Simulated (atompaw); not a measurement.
# Pseudopotential generation for Cl: PAW (atompaw), PBE

Aim: build the potential from the settings below, then test how well it stands in for the atom: scattering, ghost states and the plane-wave cutoff that it needs.

Method: atompaw 4.2.0.5, PBE, scalar-relativistic.

**1. The design**

Typed settings, in words:

```
element                 : chlorine (Cl, Z = 17)
type                    : PAW
frozen core             : [Ne]
valence charge          : 7
reference configuration : 3s2 3p5
partial waves           : 3s (bound): rc 1.05 bohr; 3s channel at 0.4 Ry: rc 1.05 bohr; 3p (bound): rc 1.05 bohr; 3p channel at 1.25 Ry: rc 1.05 bohr; 3d channel at 0.4 Ry: rc 0.90 bohr; 3d channel at 2.4 Ry: rc 0.90 bohr
local potential         : vpsmatchnc scheme with l = 3 at 1 Ry, radius 0.70 bohr
core correction         : smooth core density matched at 0.90 bohr
augmentation charge     : sinc compensation charge, radius 0.85 bohr; PAW radius 1.05 bohr; waves and projectors: custom rrkj gramschmidtortho
```

An earlier all-electron run gives the scale for the radii.

All-electron outer shells of the reference configuration (PBE, scalar-relativistic, ld1.x):

| shell | level (eV) | outermost node (bohr) | outermost maximum (bohr) |
| --- | --- | --- | --- |
| 2s | -252.70 | 0.12 | 0.36 |
| 2p | -191.63 | – | 0.30 |
| 3s | -20.69 | 0.55 | 1.29 |
| 3p | -8.59 | 0.53 | 1.43 |

**2. The generation run**

Contents of Cl.input:

```
Cl 17
GGA-PBE scalarrelativistic loggrid 1500 logderivrange -4 5 226
3 3 0 0 0 0
3 1 5
0 0 0
c
c
v
c
v
2
1.05 0.85 0.70 0.90
y
0.4
n
y
1.25
n
y
0.4
y
2.4
n
custom rrkj gramschmidtortho sinc
3 1 vpsmatchnc
1.05
1.05
1.05
1.05
0.90
0.90
PWSCFOUT
UPFDX 0.0125d0 UPFXMIN -7.d0 UPFZMESH 17.d0
END
```

Run with:

```bash
atompaw < Cl.input > Cl.log
```

The output, the file Cl (summary file):

```text
 Completed calculations for Cl (AE)

 Exchange-correlation type: GGA, Perdew-Burke-Ernzerhof

 Radial integration grid is logarithmic 
 r0 =   4.7245608E-04 h =   8.0317534E-03   n =      1500 rmax =   8.0000000E+01

 Scalar relativistic calculation

 AEatom converged in  30 iterations
   nz     =  17.00
   delta  =       4.600840740859E-17

 All Electron Orbital energies:         
  n  l      occupancy      energy
  1  0      2.0000000E+00 -2.0221738E+02
  2  0      2.0000000E+00 -1.8572892E+01
  3  0      2.0000000E+00 -1.5208346E+00
  2  1      6.0000000E+00 -1.4084503E+01
  3  1      5.0000000E+00 -6.3173377E-01

 Total energy
   Total                    :     -922.86664882936452

 ---
 Completed calculations for Cl (SC)

 Exchange-correlation type: GGA, Perdew-Burke-Ernzerhof

 Radial integration grid is logarithmic 
 r0 =   4.7245608E-04 h =   8.0317534E-03   n =      1500 rmax =   8.0000000E+01

 Scalar relativistic calculation

 SCatom converged in   1 iterations
   nz     =  17.00
   delta  =       3.841433747573E-17

 Valence Electron Orbital energies:         
  n  l      occupancy      energy
   3  0      2.0000000E+00 -1.5208346E+00
   3  1      5.0000000E+00 -6.3173377E-01

 Total energy
   Total                    :     -922.86664883139144
   Valence                  :      -79.19778849909132

 PAW parameters: 
       lmax =            2
         rc =    1.0538701728665527     
        irc =          961
   rc_shape =   0.85516535052431086     
    rc_vloc =   0.70515335370480903     
    rc_core =   0.90464926862035722     
   Vloc: VPS match (norm-conservation) with l= 3;e=   1.0000E+00
   Projector type: RRKJ pseudization + Gram-Schmidt ortho.
   Sinc^2 compensation charge shape zeroed at   8.5517E-01

 Number of basis functions     6
 No.   n  nodes  l      Energy         Cp coeff         Occ
  1    3    2    0   -0.1520835E+01  0.1000000E+01  0.2000000E+01
  2  999    3    0    0.4000000E+00  0.6397091E-02  0.0000000E+00
  3    3    1    1   -0.6317338E+00  0.1000000E+01  0.5000000E+01
  4  999    2    1    0.1250000E+01  0.4033599E-02  0.0000000E+00
  5  999    0    2    0.4000000E+00  0.1000000E+01  0.0000000E+00
  6  999    1    2    0.2400000E+01 -0.2508384E-01  0.0000000E+00

 Eigenvalues of overlap operator (in the basis of projectors):
    1        8.47312780E+00
    2        9.22315679E+00
    3        3.18306093E+01
    4        5.47641017E+01
    5        8.37483000E+01
    6        4.88723576E+04

 Orbital leakage outside PAW augmentation regions
   orb  is_core?  %out_of_sphere
   1 0    T           0.00
   2 0    T           0.74
   3 0    F          80.56
   2 1    T           0.87
   3 1    F          86.83

 Summary of PAW energies
   Total valence energy     :    -79.19766471127244
   Smooth energy            :     73.33214024693359
   One center               :   -152.52980495820603
   Smooth kinetic           :     10.96377614136112
   Vloc energy              :     -0.19053654088884
   Smooth exch-corr         :     -8.63653771963773
   One-center xc            :    -47.50725953591548
```

It took 0.68 s on 1 thread of AMD EPYC 9R45, shared host.

Partial waves on a coarse radial grid (AE all-electron, PS pseudo):

```
r (bohr)    3p AE   3p PS
   0.040  -0.0508  0.0009
   0.081  -0.1481  0.0037
   0.121  -0.2391  0.0084
   0.162  -0.3086  0.0153
   0.202  -0.3480  0.0242
   0.242  -0.3601  0.0353
   0.283  -0.3480  0.0493
   0.323  -0.3167  0.0657
   0.363  -0.2708  0.0847
   0.404  -0.2126  0.1072
   0.444  -0.1485  0.1320
   0.485  -0.0783  0.1603
   0.525  -0.0077  0.1908
   0.565   0.0630  0.2238
   0.606   0.1342  0.2600
   0.646   0.2014  0.2972
   0.687   0.2672  0.3370
   0.727   0.3277  0.3769
   0.767   0.3842  0.4172
   0.808   0.4380  0.4585
   0.848   0.4862  0.4981
   0.888   0.5303  0.5364
   0.929   0.5712  0.5738
   0.969   0.6070  0.6078
   1.010   0.6396  0.6397
   1.050   0.6675  0.6675
```

**3. Logarithmic derivatives**

Taken from the files of the generation run. The phase is arctan(r·u′/u) with u = r·R, unwrapped, with energies in Ry. A pole is an energy at which the radial function vanishes at the test radius. The pseudo phase is shifted by a multiple of π to meet the all-electron one at the reference energy. Levels narrower than the energy grid can be missing from the poles. The last column is the largest difference on the grid between −1 and +1 Ry.

```tsv
channel	radius (bohr)	reference (Ry)	poles AE	poles PS	window around the reference with phases within 0.05 rad (Ry)	largest difference near zero (rad)
s	1.05	-1.52	none	none	the whole range	0.000
p	1.05	-0.63	none	none	the whole range	0.000
d	1.05	0.40	none	none	the whole range	0.000
```

Phases (rad) along the scan:

```
E (Ry)    s AE    s PS    d AE    d PS
 -4.00   0.992   0.992   1.134   1.134
 -3.52   0.952   0.952   1.113   1.113
 -3.04   0.905   0.905   1.090   1.090
 -2.56   0.850   0.850   1.063   1.063
 -2.08   0.784   0.784   1.032   1.032
 -1.60   0.707   0.707   0.996   0.996
 -1.12   0.615   0.615   0.953   0.953
 -0.64   0.505   0.505   0.903   0.903
 -0.16   0.376   0.376   0.842   0.842
  0.32   0.226   0.226   0.767   0.767
  0.80   0.058   0.058   0.674   0.674
  1.28  -0.121  -0.121   0.559   0.558
  1.76  -0.299  -0.299   0.414   0.414
  2.24  -0.467  -0.467   0.238   0.238
  2.72  -0.618  -0.618   0.031   0.031
  3.20  -0.748  -0.748  -0.195  -0.195
  3.68  -0.858  -0.858  -0.418  -0.418
  4.16  -0.950  -0.950  -0.620  -0.620
  4.64  -1.027  -1.028  -0.790  -0.791
```

**4. Cutoff and ghost test in a Bessel basis**

This step uses the generator's waves and projectors in a separate script. Basis: spherical Bessel functions vanishing at 20 bohr, q² up to the cutoff; potential fixed at the reference.

All-electron valence levels (Ry): 3s -1.5208, 3p -0.6317. The lowest levels of each channel (Ry) by cutoff; the last column sums, over occupied levels, occupation times the distance from the level at 400 Ry. A positive value at high cutoff is not a bound level.

```
cutoff (Ry)      s #1     s #2     p #1     p #2    d #1    f #1  Σ f·Δε (mRy)
          8   -2.7847  -0.1464  -0.5798   0.0350  0.0746  0.1188        2787.6
         12   -3.7730  -0.5097  -0.6263   0.0340  0.0745  0.1188        2049.6
         18   -7.7150  -1.2778  -0.6325   0.0338  0.0744  0.1188         489.8
         25  -11.6381  -1.4683  -0.6328   0.0338  0.0744  0.1188         110.2
         35  -15.2945  -1.5179  -0.6332   0.0338  0.0743  0.1188          13.5
         40  -16.2688  -1.5199  -0.6333   0.0338  0.0743  0.1188           9.5
         50  -17.2492  -1.5201  -2.2252  -0.6311  0.0743  0.1188           4.8
         60  -17.7322  -1.5204  -5.0733  -0.6315  0.0743  0.1188           2.3
         80  -18.2846  -1.5208  -7.7580  -0.6316  0.0743  0.1188           0.9
        100  -18.6297  -1.5208  -8.6439  -0.6317  0.0743  0.1188           0.4
        400  -18.9988  -1.5209  -9.3885  -0.6318  0.0743  0.1188           0.0
```

The sum stays within 10 mRy from 50 Ry and within 1 mRy from 80 Ry. The sum leaves out empty levels, which can need more. Ghost test: ghost states, bound below the all-electron valence or empty levels of the same l: s at -258.5 eV, p at -127.7 eV.

**5. Results**

```
                                                quantity                             value
               cutoffs for 10 and 1 mRy, occupied levels                   50 Ry and 80 Ry
                                            bound ghosts  s at -258.49 eV, p at -127.74 eV
largest phase difference near zero energy, channels read                         0.000 rad
         lowest eigenvalue of the overlap (Bessel basis)                         0.636 (s)
        share of valence orbitals outside the PAW sphere                  3s 81 %, 3p 87 %
                                                UPF file                           written
```

A bound ghost (s, p) makes it unfit for use: electrons can fall into a state that the atom doesn't have. Close by lies the frozen 2s level (-252.7 eV). By its cutoff, 50 Ry for the looser tolerance, it is of middling hardness. Near zero energy the phases of the channels with partial waves agree within 0.001 rad.
